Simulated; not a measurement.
# TaVN2: one candidate of a structure search, part 2 of 2

Where does this trial cell of TaVN2 go when cell and atoms are let free?

DFT PBE, scalar-relativistic, plane waves, PAW. The steps go on from the part before.

**4. Full relaxation**

The end of the coarse run is made exact in the group found at a tolerance of 0.06 Å and reduced to its primitive cell. The moments had died out, so spin is switched off.

File input.yaml:

```yaml
crystal:
  lattice:
    - [-1.9812754728, 1.9812754728, 3.8026354675]
    - [1.9812754728, -1.9812754728, 3.8026354675]
    - [1.9812754728, 1.9812754728, -3.8026354675]
  atoms:
    - { symbol: Ta, position: [0.0, 0.0, 0.0] }
    - { symbol: V, position: [0.5, 0.5, 0.0] }
    - { symbol: "N", position: [0.7358005659, 0.7358005659, 0.0] }
    - { symbol: "N", position: [0.2641994341, 0.2641994341, 0.0] }
basis:
  ecutwfc: 420
kpoints:
  mp_grid: { grid: [16, 16, 16] }
hamiltonian:
  xc: pbe
scf:
  occupations: { method: gaussian, width: 0.1 }
output:
  forces: true
  stress: true
  eigenvalues: true
relax:
  adjacent_minimum: "off"
  f_tol: 0.01
  max_steps: 80
  cell: { stress_tol: 0.05 }
```

Run with:

```bash
$ dft run input.yaml --threads 1 --pin off --max-ram 2560MiB --backend cpu --events-out ev --progress --plain --runs-dir out
```

The program printed:

```text
Warning: RAYON_NUM_THREADS=1 ignored (pool sized by the plan → 1); use --threads N
[... 10 set-up lines as earlier in the session ...]
Crystal: 4 atoms, lattice volume = 59.708 Å³
Basis set: ecut = 420 eV, 1193 PW (Γ), exchange–correlation on 64×64×64 points (8 copies of the dense FFT grid, shifted against one another)
Bands: 22, of which v1, the nominal top of the filled ones, is band 18 counted from 1 (17 counted from 0)
[... 1 set-up line as earlier in the session ...]
Space group: I4/mmm (ITA 139), of the structure as read, at distance tolerance 3.9e-5 Å
k-points: 349 of 4096
[... 7 set-up lines as earlier in the session ...]
Initial density: superposition of atomic densities (neutral atoms: chi_scale 0, normalization atom), corrected by the library's trained network
[... 2 set-up lines as earlier in the session ...]
SCF iter   1: F=—  HF=-13609.597990 eV  |F-HF|=—  |Δ(HF+E_count)|=         —  Δρ=1.32e-2  dr2=8.84e-2  ethr=1.77e-3  ⟨swp⟩=5.0  Hψ=33870  notcnv=0
preconditioner: auto → Kerker (q_TF=auto, 2.508 Å⁻¹)  [metal: Δε(μ)=0.002 eV  Ē_g=5.800 eV  σ=0.100 eV  W_gap=0.01  n_scr=14 (ndim 8)  ℏωp=21.5 eV  f_vac=0.001  D(μ)=2.50/eV (n_scr^D=14)]
SCF iter   2: F=—  HF=-13609.588063 eV  |F-HF|=—  |Δ(HF+E_count)|=   9.93e-3  Δρ=7.01e-3  dr2=2.39e-2  ethr=2.46e-4  ⟨swp⟩=1.0  Hψ=10471  notcnv=0
SCF iter   3: F=—  HF=-13609.585176 eV  |F-HF|=—  |Δ(HF+E_count)|=   2.89e-3  Δρ=7.89e-4  dr2=2.23e-4  ethr=6.64e-5  ⟨swp⟩=2.1  Hψ=9946  notcnv=0
SCF iter   4: F=—  HF=-13609.585246 eV  |F-HF|=—  |Δ(HF+E_count)|=   7.03e-5  Δρ=2.13e-4  dr2=2.65e-5  ethr=6.19e-7  ⟨swp⟩=2.4  Hψ=11077  notcnv=0
SCF iter   5: F=—  HF=-13609.585292 eV  |F-HF|=—  |Δ(HF+E_count)|=   4.57e-5  Δρ=6.27e-5  dr2=2.70e-6  ethr=7.36e-8  ⟨swp⟩=2.1  Hψ=9297  notcnv=0
SCF iter   6: F=—  HF=-13609.585292 eV  |F-HF|=—  |Δ(HF+E_count)|=   1.42e-7  Δρ=2.60e-5  dr2=4.13e-7  ethr=7.49e-9  ⟨swp⟩=2.4  Hψ=11502  notcnv=0
SCF iter   7: F=-13609.585292 eV  HF=-13609.585292 eV  |F-HF|=8.80e-9  |Δ(HF+E_count)|=   4.53e-8  Δρ=5.05e-6  dr2=1.99e-8  ethr=2.78e-10  ⟨swp⟩=5.2  Hψ=30028  notcnv=0
SCF 1 converged in 7 iterations: F = -13609.585292 eV  dr2 = 1.99e-8
relax step   1: F+E_penalty+E_count = -13609.58529201 eV  Δ(F+E_penalty+E_count) = +0.000e0 eV  max|allowed force component| = 2.206e-2 eV/Å  Δτ_max = 0.0000 Å  P = -0.073 GPa  Ω = 59.708 Å³  (7 SCF iters, dr2 threshold 1.00e-7 eV, accepted)
Crystal: 4 atoms, lattice volume = 60.277 Å³
Initial density: handed on by an earlier stage of this run
Initial wavefunctions: those handed on with the density
iter 1 solved again at ethr=6.78e-5 eV; its pass at ethr=3.10e-3 eV (dr2=2.44e-2 eV) is discarded
SCF iter   1: F=—  HF=-13609.587409 eV  |F-HF|=—  |Δ(HF+E_count)|=         —  Δρ=4.81e-3  dr2=2.41e-2  ethr=6.78e-5  ⟨swp⟩=1.0  Hψ=46000  notcnv=0
preconditioner: auto → Kerker (q_TF=auto, 2.504 Å⁻¹)  [metal: Δε(μ)=0.003 eV  Ē_g=5.776 eV  σ=0.100 eV  W_gap=0.02  n_scr=14 (ndim 8)  ℏωp=21.4 eV  f_vac=0.001  D(μ)=2.54/eV (n_scr^D=14)]
SCF iter   2: F=—  HF=-13609.585487 eV  |F-HF|=—  |Δ(HF+E_count)|=   1.92e-3  Δρ=1.42e-3  dr2=2.82e-3  ethr=6.70e-5  ⟨swp⟩=1.1  Hψ=7724  notcnv=0
SCF iter   3: F=—  HF=-13609.585128 eV  |F-HF|=—  |Δ(HF+E_count)|=   3.60e-4  Δρ=3.75e-4  dr2=1.76e-4  ethr=7.83e-6  ⟨swp⟩=1.1  Hψ=7735  notcnv=0
SCF iter   4: F=—  HF=-13609.585133 eV  |F-HF|=—  |Δ(HF+E_count)|=   5.22e-6  Δρ=1.66e-4  dr2=1.74e-5  ethr=4.89e-7  ⟨swp⟩=2.2  Hψ=9716  notcnv=0
SCF iter   5: F=—  HF=-13609.585133 eV  |F-HF|=—  |Δ(HF+E_count)|=   1.92e-7  Δρ=3.54e-5  dr2=1.15e-6  ethr=4.84e-8  ⟨swp⟩=2.0  Hψ=10136  notcnv=0
SCF iter   6: F=-13609.585133 eV  HF=-13609.585133 eV  |F-HF|=1.43e-8  |Δ(HF+E_count)|=   3.80e-7  Δρ=1.32e-5  dr2=1.16e-7  ethr=1.11e-9  ⟨swp⟩=4.3  Hψ=26341  notcnv=0
SCF 2 converged in 6 iterations: F = -13609.585133 eV  dr2 = 1.16e-7
relax step   2: F+E_penalty+E_count = -13609.58513337 eV  Δ(F+E_penalty+E_count) = +1.586e-4 eV  max|allowed force component| = 2.904e-2 eV/Å  Δτ_max = 0.0004 Å  P = -0.418 GPa  Ω = 60.277 Å³  energy of the carried Pulay correction = -1.158e-3 eV  (6 SCF iters, dr2 threshold 4.00e-7 eV, accepted)
Crystal: 4 atoms, lattice volume = 60.017 Å³
iter 1 solved again at ethr=5.90e-6 eV; its pass at ethr=3.10e-3 eV (dr2=2.12e-3 eV) is discarded
SCF iter   1: F=—  HF=-13609.585688 eV  |F-HF|=—  |Δ(HF+E_count)|=         —  Δρ=1.59e-3  dr2=2.12e-3  ethr=5.90e-6  ⟨swp⟩=1.0  Hψ=38816  notcnv=0
preconditioner: auto → Kerker (q_TF=auto, 2.506 Å⁻¹)  [metal: Δε(μ)=0.003 eV  Ē_g=5.769 eV  σ=0.100 eV  W_gap=0.02  n_scr=14 (ndim 8)  ℏωp=21.4 eV  f_vac=0.001  D(μ)=2.56/eV (n_scr^D=14)]
SCF iter   2: F=—  HF=-13609.585508 eV  |F-HF|=—  |Δ(HF+E_count)|=   1.80e-4  Δρ=6.63e-4  dr2=3.80e-4  ethr=5.90e-6  ⟨swp⟩=1.0  Hψ=7678  notcnv=0
SCF iter   3: F=—  HF=-13609.585497 eV  |F-HF|=—  |Δ(HF+E_count)|=   1.10e-5  Δρ=1.11e-4  dr2=1.04e-5  ethr=1.06e-6  ⟨swp⟩=2.2  Hψ=9928  notcnv=0
SCF iter   4: F=—  HF=-13609.585495 eV  |F-HF|=—  |Δ(HF+E_count)|=   1.72e-6  Δρ=2.67e-5  dr2=6.45e-7  ethr=2.90e-8  ⟨swp⟩=2.0  Hψ=10502  notcnv=0
iter 5 did not close the SCF: its close was put off for the readings that it lacked (scf_convergence_deferred on its scf_iter line)
SCF iter   5: F=-13609.585495 eV  HF=-13609.585495 eV  |F-HF|=3.28e-8  |Δ(HF+E_count)|=   2.56e-7  Δρ=8.96e-6  dr2=5.65e-8  ethr=1.79e-9  ⟨swp⟩=2.2  Hψ=10781  notcnv=0
SCF iter   6: F=-13609.585495 eV  HF=-13609.585495 eV  |F-HF|=4.57e-9  |Δ(HF+E_count)|=   4.69e-8  Δρ=3.59e-6  dr2=9.21e-9  ethr=1.57e-10  ⟨swp⟩=2.1  Hψ=24499  notcnv=0
SCF 3 converged in 6 iterations: F = -13609.585495 eV  dr2 = 9.21e-9
relax step   3: F+E_penalty+E_count = -13609.58549544 eV  Δ(F+E_penalty+E_count) = -3.621e-4 eV  max|allowed force component| = 6.443e-2 eV/Å  Δτ_max = 0.0029 Å  P = +0.451 GPa  Ω = 60.017 Å³  energy of the carried Pulay correction = -6.300e-4 eV  (6 SCF iters, dr2 threshold 4.00e-7 eV, rejected (line search))
Crystal: 4 atoms, lattice volume = 60.124 Å³
iter 1 solved again at ethr=4.92e-6 eV; its pass at ethr=3.10e-3 eV (dr2=1.77e-3 eV) is discarded
SCF iter   1: F=—  HF=-13609.585799 eV  |F-HF|=—  |Δ(HF+E_count)|=         —  Δρ=1.40e-3  dr2=1.78e-3  ethr=4.92e-6  ⟨swp⟩=1.0  Hψ=38522  notcnv=0
preconditioner: auto → Kerker (q_TF=auto, 2.505 Å⁻¹)  [metal: Δε(μ)=0.009 eV  Ē_g=5.753 eV  σ=0.100 eV  W_gap=0.05  n_scr=14 (ndim 8)  ℏωp=21.4 eV  f_vac=0.001  D(μ)=2.56/eV (n_scr^D=14)]
SCF iter   2: F=—  HF=-13609.585665 eV  |F-HF|=—  |Δ(HF+E_count)|=   1.34e-4  Δρ=5.35e-4  dr2=2.84e-4  ethr=4.92e-6  ⟨swp⟩=1.0  Hψ=7679  notcnv=0
SCF iter   3: F=—  HF=-13609.585633 eV  |F-HF|=—  |Δ(HF+E_count)|=   3.29e-5  Δρ=9.72e-5  dr2=7.92e-6  ethr=7.88e-7  ⟨swp⟩=1.4  Hψ=8262  notcnv=0
SCF iter   4: F=—  HF=-13609.585667 eV  |F-HF|=—  |Δ(HF+E_count)|=   3.43e-5  Δρ=1.74e-5  dr2=1.99e-7  ethr=2.20e-8  ⟨swp⟩=2.0  Hψ=10383  notcnv=0
SCF iter   5: F=—  HF=-13609.585668 eV  |F-HF|=—  |Δ(HF+E_count)|=   1.16e-6  Δρ=6.23e-6  dr2=2.77e-8  ethr=5.53e-10  ⟨swp⟩=2.3  Hψ=11222  notcnv=0
SCF iter   6: F=—  HF=-13609.585668 eV  |F-HF|=—  |Δ(HF+E_count)|=   1.06e-8  Δρ=1.94e-6  dr2=3.31e-9  ethr=7.69e-11  ⟨swp⟩=2.1  Hψ=10326  notcnv=0
SCF iter   7: F=—  HF=-13609.585668 eV  |F-HF|=—  |Δ(HF+E_count)|=   1.41e-9  Δρ=5.95e-7  dr2=3.28e-10  ethr=9.21e-12  ⟨swp⟩=2.0  Hψ=9987  notcnv=0
SCF iter   8: F=-13609.585668 eV  HF=-13609.585668 eV  |F-HF|=1.82e-12  |Δ(HF+E_count)|=  1.73e-10  Δρ=1.65e-7  dr2=1.89e-11  ethr=1.00e-12  ⟨swp⟩=4.2  Hψ=25523  notcnv=0
SCF 4 converged in 8 iterations: F = -13609.585668 eV  dr2 = 1.89e-11
relax step   4: F+E_penalty+E_count = -13609.58566803 eV  Δ(F+E_penalty+E_count) = -5.347e-4 eV  max|allowed force component| = 4.360e-3 eV/Å  Δτ_max = 0.0009 Å  P = -0.048 GPa  Ω = 60.124 Å³  energy of the carried Pulay correction = -8.483e-4 eV  (8 SCF iters, accepted)
Crystal: 4 atoms, lattice volume = 60.092 Å³
iter 1 solved again at ethr=1.19e-7 eV; its pass at ethr=3.10e-3 eV (dr2=4.30e-5 eV) is discarded
SCF iter   1: F=—  HF=-13609.585704 eV  |F-HF|=—  |Δ(HF+E_count)|=         —  Δρ=2.01e-4  dr2=4.27e-5  ethr=1.19e-7  ⟨swp⟩=1.0  Hψ=38578  notcnv=0
preconditioner: auto → Kerker (q_TF=auto, 2.505 Å⁻¹)  [metal: Δε(μ)=0.006 eV  Ē_g=5.759 eV  σ=0.100 eV  W_gap=0.04  n_scr=14 (ndim 8)  ℏωp=21.4 eV  f_vac=0.001  D(μ)=2.56/eV (n_scr^D=14)]
SCF iter   2: F=—  HF=-13609.585744 eV  |F-HF|=—  |Δ(HF+E_count)|=   3.99e-5  Δρ=7.33e-5  dr2=7.07e-6  ethr=1.19e-7  ⟨swp⟩=1.0  Hψ=7679  notcnv=0
SCF iter   3: F=—  HF=-13609.585739 eV  |F-HF|=—  |Δ(HF+E_count)|=   4.14e-6  Δρ=1.65e-5  dr2=3.31e-7  ethr=1.96e-8  ⟨swp⟩=1.3  Hψ=7789  notcnv=0
SCF iter   4: F=—  HF=-13609.585739 eV  |F-HF|=—  |Δ(HF+E_count)|=   4.68e-8  Δρ=6.16e-6  dr2=2.56e-8  ethr=9.20e-10  ⟨swp⟩=2.4  Hψ=10634  notcnv=0
iter 5 did not close the SCF: its close was put off for the readings that it lacked (scf_convergence_deferred on its scf_iter line)
SCF iter   5: F=-13609.585739 eV  HF=-13609.585739 eV  |F-HF|=1.46e-11  |Δ(HF+E_count)|=   4.49e-9  Δρ=1.54e-6  dr2=2.15e-9  ethr=7.12e-11  ⟨swp⟩=2.1  Hψ=10550  notcnv=0
SCF iter   6: F=-13609.585739 eV  HF=-13609.585739 eV  |F-HF|=6.37e-11  |Δ(HF+E_count)|=  9.59e-10  Δρ=3.68e-7  dr2=9.37e-11  ethr=5.97e-12  ⟨swp⟩=2.0  Hψ=23311  notcnv=0
SCF 5 converged in 6 iterations: F = -13609.585739 eV  dr2 = 9.37e-11
relax step   5: F+E_penalty+E_count = -13609.58573943 eV  Δ(F+E_penalty+E_count) = -7.141e-5 eV  max|allowed force component| = 6.522e-5 eV/Å  Δτ_max = 0.0002 Å  P = -0.000 GPa  Ω = 60.092 Å³  energy of the carried Pulay correction = -7.819e-4 eV  (6 SCF iters, dr2 threshold 1.15e-8 eV, accepted)
Initial wavefunctions: pseudopotential atomic-orbital guess (no wavefunctions were taken with the density)
iter 1 solved again at ethr=1.03e-8 eV; its pass at ethr=3.10e-3 eV (dr2=3.72e-6 eV) is discarded
SCF iter   1: F=—  HF=-13609.586422 eV  |F-HF|=—  |Δ(HF+E_count)|=         —  Δρ=1.11e-4  dr2=2.80e-7  ethr=1.03e-8  ⟨swp⟩=3.8  Hψ=58132  notcnv=0
preconditioner: auto → Kerker (q_TF=auto, 2.505 Å⁻¹)  [metal: Δε(μ)=0.005 eV  Ē_g=5.760 eV  σ=0.100 eV  W_gap=0.03  n_scr=14 (ndim 8)  ℏωp=21.4 eV  f_vac=0.001  D(μ)=2.55/eV (n_scr^D=14)]
SCF iter   2: F=—  HF=-13609.586509 eV  |F-HF|=—  |Δ(HF+E_count)|=   8.67e-5  Δρ=5.63e-5  dr2=5.59e-8  ethr=7.79e-10  ⟨swp⟩=2.0  Hψ=12896  notcnv=0
SCF iter   3: F=—  HF=-13609.586525 eV  |F-HF|=—  |Δ(HF+E_count)|=   1.62e-5  Δρ=4.41e-6  dr2=7.14e-10  ethr=1.55e-10  ⟨swp⟩=2.0  Hψ=10962  notcnv=0
SCF iter   4: F=—  HF=-13609.586525 eV  |F-HF|=—  |Δ(HF+E_count)|=   8.77e-8  Δρ=4.07e-7  dr2=5.87e-11  ethr=1.98e-12  ⟨swp⟩=2.0  Hψ=10977  notcnv=0
iter 5 did not close the SCF: its close was put off for the readings that it lacked (scf_convergence_deferred on its scf_iter line)
SCF iter   5: F=-13609.586525 eV  HF=-13609.586525 eV  |F-HF|=0.00e0  |Δ(HF+E_count)|=  8.00e-11  Δρ=1.05e-7  dr2=5.57e-12  ethr=1.00e-12  ⟨swp⟩=1.0  Hψ=7678  notcnv=0
iter 6 did not close the SCF: its close was put off for the readings that it lacked (scf_convergence_deferred on its scf_iter line)
SCF iter   6: F=-13609.586525 eV  HF=-13609.586525 eV  |F-HF|=3.64e-12  |Δ(HF+E_count)|=  1.82e-12  Δρ=2.68e-8  dr2=2.96e-13  ethr=1.00e-12  ⟨swp⟩=1.0  Hψ=7678  notcnv=0
iter 7 did not close the SCF: its close was put off for the readings that it lacked (scf_convergence_deferred on its scf_iter line)
SCF iter   7: F=-13609.586525 eV  HF=-13609.586525 eV  |F-HF|=0.00e0  |Δ(HF+E_count)|=  1.82e-12  Δρ=6.31e-9  dr2=2.27e-14  ethr=1.00e-12  ⟨swp⟩=1.0  Hψ=7678  notcnv=0
iter 8 did not close the SCF: its close was put off for the readings that it lacked (scf_convergence_deferred on its scf_iter line)
SCF iter   8: F=-13609.586525 eV  HF=-13609.586525 eV  |F-HF|=1.82e-12  |Δ(HF+E_count)|=  1.82e-12  Δρ=2.43e-9  dr2=3.23e-15  ethr=1.00e-12  ⟨swp⟩=1.0  Hψ=7678  notcnv=0
SCF iter   9: F=-13609.586525 eV  HF=-13609.586525 eV  |F-HF|=3.64e-12  |Δ(HF+E_count)|=  9.09e-12  Δρ=8.64e-10  dr2=3.93e-16  ethr=1.00e-12  ⟨swp⟩=1.0  Hψ=16753  notcnv=0
SCF 6 converged in 9 iterations: F = -13609.586525 eV  dr2 = 3.93e-16
relax step   6: F+E_penalty+E_count = -13609.58652484 eV  Δ(F+E_penalty+E_count) = -7.854e-4 eV  max|allowed force component| = 8.060e-5 eV/Å  Δτ_max = 0.0000 Å  P = +0.018 GPa  Ω = 60.092 Å³  stress off target by 2.57e-2 GPa  SCF on the basis re-selected at this cell (its energy is not comparable with the rows above)  (9 SCF iters)
basis re-selected at this cell: Δ(F+E_penalty+E_count) = -7.854e-4 eV, ΔP = +0.018 GPa vs the last step (what re-selecting the basis moved, of the pressure what is left beyond the Pulay correction that the steps carried, after the strain that the cell walked since its last selection, with what the two solves' SCF thresholds leave and, on support functions, any second-order correction that the steps lacked; it is no measure of the basis error at this ecutwfc). This SCF's stress stands 2.57e-2 GPa from its target on what of the cell is left free (relax.cell.stress_tol is 5.00e-2 GPa) and its largest allowed force component is 8.06e-5 eV/Å (relax.f_tol is 1.00e-2 eV/Å): within both
SCF converged after 9 iterations
Free energy (F): -13609.586525 eV
Harris-Foulkes:  -13609.586525 eV  (|F-HF|=3.64e-12)
Internal energy: -13609.573751 eV  (E = F + TS)
E sigma→0 (E₀):  -13609.580138 eV
Entropy (-TS):   -0.012774 eV (-3.193 meV/atom)
Fermi energy:    10.056298 eV
--- Per-component energies (eV) ---
  E_band       = -423.878989
  E_kinetic    = 949.713012
  E_local      = -2528.290569  (includes V_loc(G=0)·N_el)
  E_nonlocal   = 60.880018
  E_hartree    = 976.701270
  E_xc         = -463.053443
  E_vxc        = -513.965790  (∫ρ·V_xc dr)
  E_paw        = -9761.529357  (= ΣΔE_a)
  E_vpaw       = -345.618803  (= ΣTr[D̂ρ^β])
  E_aug_tail   = 0.000602  (compensation charges beyond the density's cutoff)
  E_ewald      = -2843.995285
  E_smearing   = -0.012774  (= −TS)
  E_closure    = 0.000000  (closes the sum)
  Σ components = -13609.586525   (vs F -13609.586525, Δ=0.00e0)
--- Forces (eV/Å), atoms counted from 1 ---
  atom   1  Ta     0.00000000    -0.00000000     0.00000000
  atom   2  V      0.00000000     0.00000000    -0.00000000
  atom   3  N     -0.00000000    -0.00000000    -0.00008060
  atom   4  N      0.00000000    -0.00000000     0.00008060
  max |Σ_I F_I| component: 2.08e-17 eV/Å
--- Stress (GPa, compression-positive) ---
        0.014610       0.000000       0.000000
        0.000000       0.014610       0.000000
       -0.000000       0.000000       0.025674
  P = ⅓ Tr σ = 0.0183 GPa (0.183 kbar)
--- Band table (eV; the first three rows and the last of 349) ---
  k-point 0: bands = ["-57.9718", "-53.8141", "-27.7240", "-27.7149", "-27.7149", "-24.4628", "-24.4625", "-24.4625", "-4.2973", "-1.1403", "5.3595", "6.1301", "6.1301", "6.3026", "8.0583", "8.5595", "8.7383", "10.5722", "10.5722", "12.3219", "12.3219", "13.2740"]
  k-point 1: bands = ["-57.9717", "-53.8141", "-27.7240", "-27.7154", "-27.7132", "-24.4664", "-24.4630", "-24.4629", "-4.2679", "-1.1743", "5.3469", "6.0864", "6.2366", "6.3704", "8.1318", "8.5919", "8.7491", "10.5004", "10.5845", "12.2332", "12.3263", "13.2005"]
  k-point 2: bands = ["-57.9716", "-53.8142", "-27.7239", "-27.7168", "-27.7093", "-24.4761", "-24.4643", "-24.4632", "-4.1832", "-1.2676", "5.3101", "5.9652", "6.5418", "6.5517", "8.3493", "8.6487", "8.7818", "10.3724", "10.6205", "11.9778", "12.3393", "13.0000"]
  k-point 348: bands = ["-57.9717", "-53.8141", "-27.7283", "-27.7158", "-27.7158", "-24.4716", "-24.4634", "-24.4634", "-2.7419", "-2.7292", "4.3375", "6.5915", "7.8068", "7.8068", "7.8086", "8.6492", "8.8199", "8.8199", "9.9591", "10.5727", "10.5727", "13.2443"]
--- Relaxed structure (5 steps of the walk, 4 accepted, 1 SCFs on fresh bases) ---
  F+E_penalty+E_count = -13609.58652484 eV   max|allowed force component| = 8.060e-5 eV/Å   (the final SCF, on the basis selected at the relaxed cell)
  cell:  # Å, volume = 60.0918 Å³
    - [-1.9894174662177535, 1.9894174662177535, 3.795798256999671]
    - [1.9894174662177535, -1.9894174662177535, 3.795798256999671]
    - [1.9894174662177535, 1.9894174662177535, -3.795798256999671]
  atoms:
    - { symbol: Ta, position: [1.4255930942524726e-20, 1.425593094252473e-20, 2.3732072939075805e-36] }
    - { symbol: V, position: [0.5, 0.5, -2.8478487526890963e-37] }
    - { symbol: N, position: [0.7359428854277709, 0.7359428854277709, -6.644980422941225e-37] }
    - { symbol: N, position: [0.26405711457222913, 0.26405711457222913, -1.4239243763445485e-36] }
```

Run time: 4.1 min. Hardware: 1 thread of Intel Xeon Platinum 8259CL at 2.50GHz (Skylake/Cascade Lake), shared host; peak memory 0.73 GiB.

The steps of the relaxation:

| step | E - E(step 1) (eV/cell) | largest force component (eV/Å) | pressure (GPa) | volume (Å³) |
| --- | --- | --- | --- | --- |
| 1 | 0.0000 | 0.0221 | -0.07 | 59.71 |
| 2 | 0.0002 | 0.0290 | -0.42 | 60.28 |
| 3 | -0.0002 | 0.0644 | 0.45 | 60.02 |
| 4 | -0.0004 | 0.0044 | -0.05 | 60.12 |
| 5 | -0.0004 | 0.0001 | 0.00 | 60.09 |
| 6 | -0.0012 | 0.0001 | 0.02 | 60.09 |

Step 1 is the start. Step 6 repeats the geometry before it on a plane-wave basis chosen anew for that cell, so its energy need not be comparable with the rows above. Step 3 was tried and not accepted.

Lengths and angles in the start's conventional setting:

|  | before | after | change |
| --- | --- | --- | --- |
| a (Å) | 3.963 | 3.979 | +0.4 % |
| b (Å) | 3.963 | 3.979 | +0.4 % |
| c (Å) | 7.605 | 7.592 | -0.2 % |
| volume (Å³/atom) | 14.93 | 15.02 | +0.6 % |
| shortest distance (Å) | 1.793 | 1.791 | -0.1 % |
| space group (0.01 Å) | I4/mmm | I4/mmm | same |

The run keeps the 16 symmetry operations of the start, so it could not have lowered the symmetry.

**5. Changing settings: occupations.method tetrahedron, width left out**

File input.yaml:

```yaml
crystal:
  lattice:
    - [-1.9894174662, 1.9894174662, 3.795798257]
    - [1.9894174662, -1.9894174662, 3.795798257]
    - [1.9894174662, 1.9894174662, -3.795798257]
  atoms:
    - { symbol: Ta, position: [0.0, 0.0, 0.0] }
    - { symbol: V, position: [0.5, 0.5, 0.0] }
    - { symbol: "N", position: [0.7359428854, 0.7359428854, 0.0] }
    - { symbol: "N", position: [0.2640571146, 0.2640571146, 0.0] }
basis:
  ecutwfc: 420
kpoints:
  mp_grid: { grid: [16, 16, 16] }
hamiltonian:
  xc: pbe
scf:
  occupations: { method: tetrahedron }
output:
  forces: true
  eigenvalues: true
  stress: true
```

Run with:

```bash
$ dft run input.yaml --threads 1 --pin off --max-ram 2560MiB --backend cpu --events-out ev --progress --plain --runs-dir out
```

The program printed, cut to the lines that bear on the results:

```text
Warning: output.forces, output.stress, relax.cell or npt_langevin: where a Kohn–Sham band that disperses or a degenerate level is filled in part under the method tetrahedron, the forces or the stress that this run publishes need not agree with its energy (scf.occupations.method in the [...]
Warning: RAYON_NUM_THREADS=1 ignored (pool sized by the plan → 1); use --threads N
[...]
[... 5 set-up lines as earlier in the session ...]
[...]
Crystal: 4 atoms, lattice volume = 60.092 Å³
Basis set: ecut = 420 eV, 1193 PW (Γ), exchange–correlation on 64×64×64 points (8 copies of the dense FFT grid, shifted against one another)
Bands: 22, of which v1, the nominal top of the filled ones, is band 18 counted from 1 (17 counted from 0)
[... 1 set-up line as earlier in the session ...]
[...]
SCF iter   9: F=-13609.579293 eV  HF=-13609.579293 eV  |F-HF|=5.51e-9  |Δ(HF+E_count)|=   1.66e-7  Δρ=3.05e-6  dr2=1.11e-8  ethr=2.78e-10  ⟨swp⟩=4.2  Hψ=24731  notcnv=0
[...]
SCF converged after 9 iterations
Stability not checked: this state was not tested for a lower state beside it, because cold or Methfessel-Paxton smearing, or corrected tetrahedra, fill the levels in a way that the test cannot read (fill_not_monotonic; see scf.lower_state_search)
Free energy (F): -13609.579293 eV
[...]
E sigma→0 (E₀):  -13609.579293 eV
Entropy (-TS):   -0.000003 eV (-0.001 meV/atom)
Fermi energy:    10.063232 eV
[...]
--- Forces (eV/Å), atoms counted from 1 ---
  atom   1  Ta     0.00000000     0.00000000     0.00000000
  atom   2  V      0.00000000    -0.00000000    -0.00000000
  atom   3  N     -0.00000000    -0.00000000    -0.01675476
  atom   4  N     -0.00000000     0.00000000     0.01675476
[...]
--- Stress (GPa, compression-positive) ---
        0.087988      -0.000000       0.000000
       -0.000000       0.087988       0.000000
        0.000000       0.000000      -0.143213
  P = ⅓ Tr σ = 0.0109 GPa (0.109 kbar)
--- Band table (eV; the first three rows and the last of 349) ---
[... band rows left out ...]
[...]
```

Run time: 40 s. Hardware: 1 thread of Intel Xeon Platinum 8259CL at 2.50GHz (Skylake/Cascade Lake), shared host; peak memory 0.67 GiB.

```tsv
run	ending	energy change	pressure (GPa)	gap (eV)	force (eV/Å)	cycles	time
step 4	converged	0	0.0	0.00	0.00	-	4.1 min
variant	converged	+0.2 meV/atom (σ→0)	0.0	0.00	0.02	9	40 s
```

Changing the smearing hardly moves the energy: +0.2 meV/atom.

**6. Summary of results**

What follows sums up all 2 parts. Changes of volume or cell count from the first structure of part 1.

| quantity | value |
| --- | --- |
| symmetry at the end (tolerance 0.05 Å) | space group I4/mmm (No. 139) |
| conventional cell | a = 3.979 Å, b = 3.979 Å, c = 7.592 Å, α = 90.00°, β = 90.00°, γ = 90.00° |
| volume | 15.02 Å³/atom |
| energy over the elements (uncorrected; H, N, O, F and Cl as molecules) | +0.78 eV/atom |
| gap on the mesh | none (metal) |

The space group I4/mmm (No. 139) is kept, and the volume per atom grows by 12.3 % from the first guess. The formation energy is positive, so the separate elements lie lower. No finished test with a distortion of lower symmetry is shown, so the end may be a saddle point. Spin-orbit coupling is left out for Ta. Where forces pass 15 eV/Å atoms stand far too close, the PAW spheres overlap strongly and those numbers are rough. Other magnetic orders were not searched.
